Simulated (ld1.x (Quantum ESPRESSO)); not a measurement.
# A PAW potential for lanthanum, from input to tests

Task: generate the file, and judge it by its errors in other configurations, its logarithmic derivatives, its ghosts and its cutoff.

Method: ld1.x (Quantum ESPRESSO) 7.5, PBE, non-relativistic.

## Step 1: The design

The settings as typed:

* element: lanthanum (La, Z = 57)
* type: PAW
* frozen core: [Kr] 4d10
* valence charge: 11
* reference configuration: 4f0 5s2 5p6 5d2 6s1 6p0
* partial waves: 5s (bound): rcut 2.60, rcutus 3.05 bohr; 6s (bound): rcut 2.60, rcutus 3.05 bohr; 5p (bound): rcut 2.40, rcutus 2.75 bohr; 6p (bound, empty): rcut 2.40, rcutus 2.75 bohr; 5d (bound): rcut 3.10, rcutus 3.85 bohr; 5d channel at 0.25 Ry: rcut 3.10, rcutus 3.85 bohr; 4f (bound, empty): rcut 1.40, rcutus 1.70 bohr; 4f channel at 0.25 Ry: rcut 1.40, rcutus 1.70 bohr
* local potential: all-electron potential smoothed inside 2.10 bohr (lloc = -1)
* core correction: Bessel-smoothed model core inside 1.65 bohr
* augmentation charge: PSQ, inside the norm-conserving radii

An earlier all-electron run gives the scale for the radii.

All-electron outer shells of the reference configuration (PBE, non-relativistic, ld1.x):

| shell | level (eV) | outermost node (bohr) | outermost maximum (bohr) |
| --- | --- | --- | --- |
| 4p | -193.35 | 0.35 | 0.65 |
| 4d | -105.61 | 0.32 | 0.67 |
| 5s | -34.00 | 0.81 | 1.47 |
| 5p | -20.53 | 0.84 | 1.62 |
| 4f | -5.78 | – | 0.72 |
| 6s | -2.81 | 1.96 | 4.13 |
| 5d | -2.47 | 0.94 | 2.21 |
| 6p | -1.04 | 2.26 | 5.38 |

## Step 2: Generating the potential

Contents of La.in:

```
 &input
   title='La', zed=57., rel=0, dft='PBE', iswitch=3,
   config='[Xe] 4f0 5d2 6s1 6p0',
   nld=4, rlderiv=4.20, eminld=-4.0, emaxld=5.0, deld=0.02
 /
 &inputp
   pseudotype=3, lpaw=.true., tm=.true., lloc=-1, rcloc=2.10,
   nlcc=.true., new_core_ps=.true., rcore=1.65,
   which_augfun='PSQ', rmatch_augfun_nc=.true.,
   file_pseudopw='La.UPF', file_wfcaegen='ae.wfc', file_wfcncgen='nc.wfc', file_beta='beta', file_chi='chi', file_wfcusgen='us.wfc'
 /
8
5S  1  0   2.00   0.00  2.60  3.05  0.0
6S  2  0   1.00   0.00  2.60  3.05  0.0
5P  2  1   6.00   0.00  2.40  2.75  0.0
6P  3  1   0.00   0.00  2.40  2.75  0.0
5D  3  2   2.00   0.00  3.10  3.85  0.0
5D  3  2   0.00   0.25  3.10  3.85  0.0
4F  4  3   0.00   0.00  1.40  1.70  0.0
4F  4  3   0.00   0.25  1.40  1.70  0.0
 &test
   configts(1)='4f0 5s2 5p6 5d2 6s1 6p0'
 /
```

Launch:

```
$ ld1.x < La.in > La.out
```

What the program wrote to La.out (without the banner and most projector matrices):

```text
     Program LD1 v.7.5
     --------------------------- All-electron run ----------------------------

     La

     atomic number is 57.00
     dft =PBE   lsd =0 sic =0 latt =0  beta=0.20 tr2=1.0E-14
     Exchange-correlation= PBE
                           (   1   4   3   4   0   0   0)
     mesh =1253 r(mesh) = 100.17801 a.u. xmin = -7.00 dx = 0.01250
     1 Ry =  13.60569312 eV

     n l     nl                  e(Ry)          e(Ha)          e(eV)
     1 0     1S 1( 2.00)     -2713.7583     -1356.8791    -36922.5624
     2 0     2S 1( 2.00)      -419.8273      -209.9137     -5712.0418
     2 1     2P 1( 6.00)      -396.6177      -198.3088     -5396.2584
     3 0     3S 1( 2.00)       -89.6450       -44.8225     -1219.6818
     3 1     3P 1( 6.00)       -79.6665       -39.8332     -1083.9177
     4 0     4S 1( 2.00)       -17.9005        -8.9502      -243.5487
     4 1     4P 1( 6.00)       -14.2106        -7.1053      -193.3445
     3 2     3D 1(10.00)       -61.0885       -30.5443      -831.1520
     5 0     5S 1( 2.00)        -2.4988        -1.2494       -33.9982
     5 1     5P 1( 6.00)        -1.5091        -0.7546       -20.5327
     4 2     4D 1(10.00)        -7.7624        -3.8812      -105.6133
     4 3     4F 1( 0.00)        -0.4247        -0.2124        -5.7789
     5 2     5D 1( 2.00)        -0.1816        -0.0908        -2.4703
     6 0     6S 1( 1.00)        -0.2064        -0.1032        -2.8082
     6 1     6P 1( 0.00)        -0.0761        -0.0381        -1.0359

     final scf error:  6.6E-15 reached in  30 iterations

     Etot =  -16446.633946 Ry,   -8223.316973 Ha, -223767.854374 eV

     Ekin =   16441.119461 Ry,    8220.559731 Ha,  223692.825990 eV
     Encl =  -38933.498537 Ry,  -19466.749268 Ha, -529717.233295 eV
     Eh   =    6438.957404 Ry,    3219.478702 Ha,   87606.478476 eV
     Exc  =    -393.212275 Ry,    -196.606137 Ha,   -5349.925545 eV

     normalization and overlap integrals

     s(1S/1S) =  1.000000  <r> =   0.0266  <r2> =    0.0009  r(max) =   0.0178
     s(2S/2S) =  1.000000  <r> =   0.1142  <r2> =    0.0153  r(max) =   0.0972
     s(2P/2P) =  1.000000  <r> =   0.0971  <r2> =    0.0115  r(max) =   0.0757
     s(3S/3S) =  1.000000  <r> =   0.2998  <r2> =    0.1025  r(max) =   0.2744
     s(3P/3P) =  1.000000  <r> =   0.2897  <r2> =    0.0971  r(max) =   0.2610
     s(4S/4S) =  1.000000  <r> =   0.6840  <r2> =    0.5272  r(max) =   0.6341
     s(4P/4P) =  1.000000  <r> =   0.7057  <r2> =    0.5655  r(max) =   0.6502
     s(3D/3D) =  1.000000  <r> =   0.2605  <r2> =    0.0799  r(max) =   0.2111
     s(5S/5S) =  1.000000  <r> =   1.6331  <r2> =    2.9954  r(max) =   1.4651
     s(5P/5P) =  1.000000  <r> =   1.8413  <r2> =    3.8435  r(max) =   1.6192
     s(4D/4D) =  1.000000  <r> =   0.7635  <r2> =    0.6752  r(max) =   0.6666
     s(4F/4F) =  1.000000  <r> =   1.0988  <r2> =    1.5888  r(max) =   0.7185
     s(5D/5D) =  1.000000  <r> =   3.0795  <r2> =   11.6202  r(max) =   2.2132
     s(6S/6S) =  1.000000  <r> =   4.8822  <r2> =   27.1074  r(max) =   4.1348
     s(6P/6P) =  1.000000  <r> =   6.6195  <r2> =   50.4697  r(max) =   5.3760

     ------------------------ End of All-electron run ------------------------

     --------------------- Generating PAW atomic setup --------------------

      Generating local potential from pseudized AE potential:
      Matching radius rcloc =   2.1000

      Local pseudo, rcloc= 2.079 Estimated cut-off energy=     5.81 Ry

      Computing core charge for nlcc:

       r > 1.66 : true rho core
      Core charge pseudized with two Bessel functions
      Integrated core pseudo-charge :   5.16
      Wfc-us  5S rcutus= 3.025  Estimated cut-off energy=     6.27 Ry
      Wfc-us  6S rcutus= 3.025  Estimated cut-off energy=    12.75 Ry
      Wfc-us  5P rcutus= 2.737  Estimated cut-off energy=    11.31 Ry
      Wfc-us  6P rcutus= 2.737  Estimated cut-off energy=    20.45 Ry
      Wfc-us  5D rcutus= 3.884  Estimated cut-off energy=     7.71 Ry
      Wfc-us  5D rcutus= 3.884  Estimated cut-off energy=    12.86 Ry
      Wfc-us  4F rcutus= 1.702  Estimated cut-off energy=    54.91 Ry
      Wfc-us  4F rcutus= 1.702  Estimated cut-off energy=    70.50 Ry

     Required augmentation: PSQ   radius:    3.850000

     Q pseudized with Bessel functions
     Expected ecutrho=     293.3036 due to l1=  3   l2=  3

     Estimated PAW energy = -443.736553 Ryd

     The PAW screened D coefficients
     3.78585     3.70877     0.00000     0.00000     0.00000     0.00000
     0.00000     0.00000
     3.70877     2.71062     0.00000     0.00000     0.00000     0.00000
     0.00000     0.00000
     0.00000     0.00000     1.19335     0.67339     0.00000     0.00000
     0.00000     0.00000
     0.00000     0.00000     0.67339     0.25306     0.00000     0.00000
     0.00000     0.00000
     0.00000     0.00000     0.00000     0.00000    -0.03822     0.09276
     0.00000     0.00000
     0.00000     0.00000     0.00000     0.00000     0.09276     0.09899
     0.00000     0.00000
     0.00000     0.00000     0.00000     0.00000     0.00000     0.00000
    -1.92842    -0.99665
     0.00000     0.00000     0.00000     0.00000     0.00000     0.00000
    -0.99665    -0.52152

     The PAW descreened D coefficients (US)
     2.12099     1.06641     0.00000     0.00000     0.00000     0.00000
     0.00000     0.00000
     1.06641     1.72793     0.00000     0.00000     0.00000     0.00000
     0.00000     0.00000
     0.00000     0.00000     1.11633    -0.03244     0.00000     0.00000
     0.00000     0.00000
     0.00000     0.00000    -0.03244    -0.26880     0.00000     0.00000
     0.00000     0.00000
     0.00000     0.00000     0.00000     0.00000     0.90342     0.93395
     0.00000     0.00000
     0.00000     0.00000     0.00000     0.00000     0.93395     0.48418
     0.00000     0.00000
     0.00000     0.00000     0.00000     0.00000     0.00000     0.00000
     4.98920     3.14488
     0.00000     0.00000     0.00000     0.00000     0.00000     0.00000
     3.14488     1.95845

     ------------------- End of pseudopotential generation -------------------

     [... the all-electron block is printed once more ...]


     Computing logarithmic derivative in   4.21318
     Computing logarithmic derivative in   4.21318
     Computing the partial wave expansion
     R is outside the sphere for l=    0 j= 0.00
     R is outside the sphere for l=    0 j= 0.00
     R is outside the sphere for l=    1 j= 0.00
     R is outside the sphere for l=    1 j= 0.00
     R is outside the sphere for l=    2 j= 0.00
     R is outside the sphere for l=    2 j= 0.00
     R is outside the sphere for l=    3 j= 0.00
     R is outside the sphere for l=    3 j= 0.00

     ---------------------- Testing the pseudopotential ----------------------

     La

     atomic number is 57.00   valence charge is 11.00
     dft = SLA  PW   PBX  PBC   lsd =0 sic =0 latt =0  beta=0.20 tr2=1.0E-14
     mesh =1253 r(mesh) = 100.17801 xmin = -7.00 dx = 0.01250

     n l     nl             e AE (Ry)        e PS (Ry)    De AE-PS (Ry)
     4 3     4F   1( 0.00)       -0.42474       -0.42474       -0.00000
     1 0     5S   1( 2.00)       -2.49882       -2.49882        0.00000
     2 1     5P   1( 6.00)       -1.50912       -1.50912        0.00000
     3 2     5D   1( 2.00)       -0.18157       -0.18157        0.00000
     2 0     6S   1( 1.00)       -0.20640       -0.20640        0.00000
     3 1     6P   1( 0.00)       -0.07614       -0.07614        0.00000

     eps = 1.1E-15  iter =  1

     Etot =  -16446.633946 Ry,   -8223.316973 Ha, -223767.854374 eV
     Etotps =  -443.736554 Ry,    -221.868277 Ha,   -6037.343375 eV

     Ekin =     102.539965 Ry,      51.269983 Ha,    1395.127298 eV
     Encl =    -202.897873 Ry,    -101.448936 Ha,   -2760.566189 eV
     Ehrt =      49.833629 Ry,      24.916814 Ha,     678.021060 eV
     Ecxc =    -393.212275 Ry,    -196.606137 Ha,   -5349.925545 eV
     (Ecc =      -7.165435 Ry,      -3.582718 Ha,     -97.490715 eV)

     ---------------------- End of pseudopotential test ----------------------
```

Run time: 1.5 s. Hardware: 1 thread, shared host. This counts the later configuration tests of the new file too.

All-electron and pseudo partial waves u(r) = r·R(r), from the program's wave files:

```tsv
r (bohr)	6p AE	6p PS
0.192	-0.0654	-0.0193
0.385	0.0419	-0.0723
0.578	0.0995	-0.1448
0.770	0.0292	-0.2174
0.962	-0.0685	-0.2723
1.155	-0.1393	-0.2973
1.348	-0.1703	-0.2878
1.540	-0.1669	-0.2483
1.732	-0.1385	-0.1886
1.925	-0.0944	-0.1199
2.118	-0.0420	-0.0516
2.310	0.0130	0.0109
2.502	0.0675	0.0674
2.695	0.1195	0.1195
2.888	0.1678	0.1678
3.080	0.2115	0.2115
3.272	0.2506	0.2506
3.465	0.2855	0.2855
3.658	0.3159	0.3159
3.850	0.3420	0.3420
4.043	0.3643	0.3643
4.235	0.3827	0.3827
4.428	0.3977	0.3977
4.620	0.4094	0.4094
4.812	0.4181	0.4181
5.005	0.4240	0.4240
```

## Step 3: Transferability test

Contents of La.test.in:

```
 &input
   title='La', zed=57., rel=0, dft='PBE', iswitch=2,
   config='[Xe] 4f0 5d2 6s1 6p0'
 /
 &test
   file_pseudo='La.UPF', nconf=8,
   configts(1)='4f0 5s2 5p6 5d2 6s1 6p0',
   configts(2)='4f0 5s2 5p6 5d1 6s2 6p0',
   configts(3)='4f0 5s2 5p6 5d1 6s1 6p0',
   configts(4)='4f0 5s2 5p6 5d1 6s0 6p0',
   configts(5)='4f0 5s2 5p5 5d1 6s2 6p0',
   configts(6)='4f0 5s2 5p6 5d1 6s1.5 6p0',
   configts(7)='4f1 5s2 5p6 5d1 6s0 6p0',
   configts(8)='4f0 5s2 5p6 5d0 6s0 6p0'
 /
```

Launch:

```
$ ld1.x < La.test.in > La.test.out
```

La.test.out, the pseudopotential blocks, each with the warnings that came before it:

```text
     ---------------------- Testing the pseudopotential ----------------------

     La

     atomic number is 57.00   valence charge is 11.00
     dft =SLA  PW   PBX  PBC   lsd =0 sic =0 latt =0  beta=0.20 tr2=1.0E-14
     mesh =1253 r(mesh) = 100.17801 xmin = -7.00 dx = 0.01250

     n l     nl             e AE (Ry)        e PS (Ry)    De AE-PS (Ry)
     4 3     4F   1( 0.00)       -0.42474       -0.42474       -0.00000
     1 0     5S   1( 2.00)       -2.49882       -2.49882       -0.00000
     2 1     5P   1( 6.00)       -1.50912       -1.50912       -0.00000
     3 2     5D   1( 2.00)       -0.18157       -0.18157       -0.00000
     2 0     6S   1( 1.00)       -0.20640       -0.20640       -0.00000
     3 1     6P   1( 0.00)       -0.07614       -0.07614        0.00000

     eps = 9.4E-16  iter =  1

     Etot =  -16446.633946 Ry,   -8223.316973 Ha, -223767.854373 eV
     Etotps =  -443.736554 Ry,    -221.868277 Ha,   -6037.343375 eV

     Ekin =     102.539965 Ry,      51.269983 Ha,    1395.127298 eV
     Encl =    -202.897872 Ry,    -101.448936 Ha,   -2760.566188 eV
     Ehrt =      49.833629 Ry,      24.916814 Ha,     678.021060 eV
     Ecxc =    -393.212275 Ry,    -196.606137 Ha,   -5349.925545 eV
     (Ecc =      -7.165435 Ry,      -3.582718 Ha,     -97.490715 eV)

     ---------------------- End of pseudopotential test ----------------------

     Warning: n=1, l=0 expected 0 nodes, found 1
     ---------------------- Testing the pseudopotential ----------------------

     La

     [...]
     n l     nl             e AE (Ry)        e PS (Ry)    De AE-PS (Ry)
     4 3     4F   1( 0.00)       -0.57462       -0.54708       -0.02754  !
     1 0     5S   1( 2.00)       -2.64267       -2.61291       -0.02976  !
     2 1     5P   1( 6.00)       -1.64381       -1.61413       -0.02968  !
     3 2     5D   1( 1.00)       -0.27410       -0.25563       -0.01847  !
     2 0     6S   1( 2.00)       -0.25541       -0.26010        0.00468
     3 1     6P   1( 0.00)       -0.10585       -0.09792       -0.00793  !

     eps = 8.9E-15  iter = 22

     Etot =  -16446.637887 Ry,   -8223.318943 Ha, -223767.907994 eV
     Etotps =  -443.748857 Ry,    -221.874429 Ha,   -6037.510777 eV
     dEtot_ae =      -0.003941 Ry
     dEtot_ps =      -0.012304 Ry,   Delta E=       0.008363 Ry

     [...]
     ---------------------- End of pseudopotential test ----------------------

     ---------------------- Testing the pseudopotential ----------------------

     La

     [...]
     n l     nl             e AE (Ry)        e PS (Ry)    De AE-PS (Ry)
     4 3     4F   1( 0.00)       -0.99188       -0.97886       -0.01302  !
     1 0     5S   1( 2.00)       -3.05863       -3.04690       -0.01173  !
     2 1     5P   1( 6.00)       -2.05863       -2.04720       -0.01143  !
     3 2     5D   1( 1.00)       -0.66712       -0.66083       -0.00628  !
     2 0     6S   1( 1.00)       -0.58520       -0.59023        0.00503  !
     3 1     6P   1( 0.00)       -0.39770       -0.39432       -0.00338

     eps = 5.0E-15  iter = 21

     Etot =  -16446.220636 Ry,   -8223.110318 Ha, -223762.231007 eV
     Etotps =  -443.326139 Ry,    -221.663070 Ha,   -6031.759404 eV
     dEtot_ae =       0.413310 Ry
     dEtot_ps =       0.410414 Ry,   Delta E=       0.002895 Ry

     [...]
     ---------------------- End of pseudopotential test ----------------------

     ---------------------- Testing the pseudopotential ----------------------

     La

     [...]
     n l     nl             e AE (Ry)        e PS (Ry)    De AE-PS (Ry)
     4 3     4F   1( 0.00)       -1.47999       -1.47112       -0.00887  !
     1 0     5S   1( 2.00)       -3.54288       -3.53940       -0.00348
     2 1     5P   1( 6.00)       -2.53916       -2.53643       -0.00273
     3 2     5D   1( 1.00)       -1.11591       -1.11491       -0.00100
     2 0     6S   1( 0.00)       -0.95038       -0.94965       -0.00073
     3 1     6P   1( 0.00)       -0.72276       -0.72244       -0.00032

     eps = 3.8E-15  iter = 15

     Etot =  -16445.455512 Ry,   -8222.727756 Ha, -223751.820959 eV
     Etotps =  -442.559174 Ry,    -221.279587 Ha,   -6021.324315 eV
     dEtot_ae =       1.178434 Ry
     dEtot_ps =       1.177379 Ry,   Delta E=       0.001055 Ry

     [...]
     ---------------------- End of pseudopotential test ----------------------
```

4 tests gave no usable energy difference (4f0 5s2 5p5 5d1 6s2 6p0; 4f0 5s2 5p6 5d1 6s1.5 6p0; 4f1 5s2 5p6 5d1 6s0 6p0; 4f0 5s2 5p6 5d0 6s0 6p0); the test run stopped with "negative rho".

The tests as a table, with energies relative to 4f0 5s2 5p6 5d2 6s1 6p0. A star marks tests that logged a warning.

```csv
valence configuration,charge,ΔE all-electron (eV),error AE − PS (meV)
4f0 5s2 5p6 5d1 6s2 6p0 *,0,-0.054,+114
4f0 5s2 5p6 5d1 6s1 6p0,+1,5.623,+39
4f0 5s2 5p6 5d1 6s0 6p0,+2,16.033,+14
```

## Step 4: Logarithmic derivatives

Taken from the files of the generation run. The phase is arctan(r·u′/u) with u = r·R, unwrapped, with energies in Ry. A pole is an energy at which the radial function vanishes at the test radius. The pseudo phase is shifted by a multiple of π to meet the all-electron one at the reference energy. Levels narrower than the energy grid can be missing from the poles. Left out: p, d, where the overlap operator is not positive , so their phases aren't trusted. The last column is the largest difference on the grid between −1 and +1 Ry.

| channel | radius (bohr) | reference (Ry) | poles AE | poles PS | window around the reference with phases within 0.05 rad (Ry) | largest difference near zero (rad) |
| --- | --- | --- | --- | --- | --- | --- |
| s | 4.21 | -0.21 | -2.48, 0.74, 4.43 | -2.48, 0.72, 2.46 | below 1.4 | 0.007 |
| f | 4.21 | -0.42 | -0.42, 1.61, 4.37 | -0.42, 1.61, 4.40 | the whole range | 0.000 |

Phases (rad) along the scan:

```tsv
E (Ry)	s AE	s PS	f AE	f PS
-4.00	1.444	1.444	1.456	1.456
-3.52	1.434	1.434	1.450	1.450
-3.04	1.421	1.421	1.441	1.441
-2.56	1.379	1.378	1.431	1.431
-2.08	-1.752	-1.753	1.418	1.418
-1.60	-1.790	-1.790	1.400	1.400
-1.12	-1.857	-1.857	1.373	1.373
-0.64	-2.044	-2.044	1.325	1.325
-0.16	-3.470	-3.470	-1.869	-1.869
0.32	-4.553	-4.555	-2.100	-2.100
0.80	-4.726	-4.733	-3.718	-3.718
1.28	-4.827	-4.857	-4.579	-4.579
1.76	-4.969	-5.396	-4.756	-4.755
2.24	-5.587	-7.752	-4.913	-4.912
2.72	-7.424	-7.940	-5.681	-5.653
3.20	-7.697	-8.193	-7.559	-7.551
3.68	-7.784	-10.174	-7.756	-7.753
4.16	-7.833	-10.783	-7.830	-7.827
4.64	-7.870	-10.893	-7.882	-7.878
```

## Step 5: Cutoff and ghost test in a Bessel basis

A separate test, outside the generator: the pseudo-atom's Hamiltonian at the reference potential is diagonalised in spherical Bessel functions j_l(qr) that vanish at 20 bohr, with q² up to the cutoff.

No cutoffs are read. The overlap operator is not positive in p, d (lowest eigenvalue -0.432), so the test is not defined there. The ghost test is not conclusive.

## Step 6: Summary of results

| quantity | value |
| --- | --- |
| cutoffs | not determined |
| bound ghosts | not determined |
| largest test error (AE − PS) | +114 meV, for 4f0 5s2 5p6 5d1 6s2 6p0 (this test logged a warning) (4 tests unsolved) |
| largest phase difference near zero energy, channels read | 0.007 rad |
| lowest eigenvalue of the overlap (Bessel basis) | -0.432 (d) |
| density cutoff estimated by the generator | 293 Ry |

In words: The overlap operator is not positive definite in p, d, so a plane-wave run would break down once the basis is large enough. By total energies transferability is poor: the largest error is 114 meV on 0.1 eV, for 4f0 5s2 5p6 5d1 6s2 6p0. The test run broke off, so later configurations gave nothing; the verdict rests on few tests. No cutoffs are read. Ghosts could not be judged. Near zero energy the phases of the channels with partial waves that could be evaluated agree within 0.007 rad. A non-relativistic atom is unphysical at this Z; the numbers test the scheme, not the element. These are tests on the free atom; a crystal test is still owed.
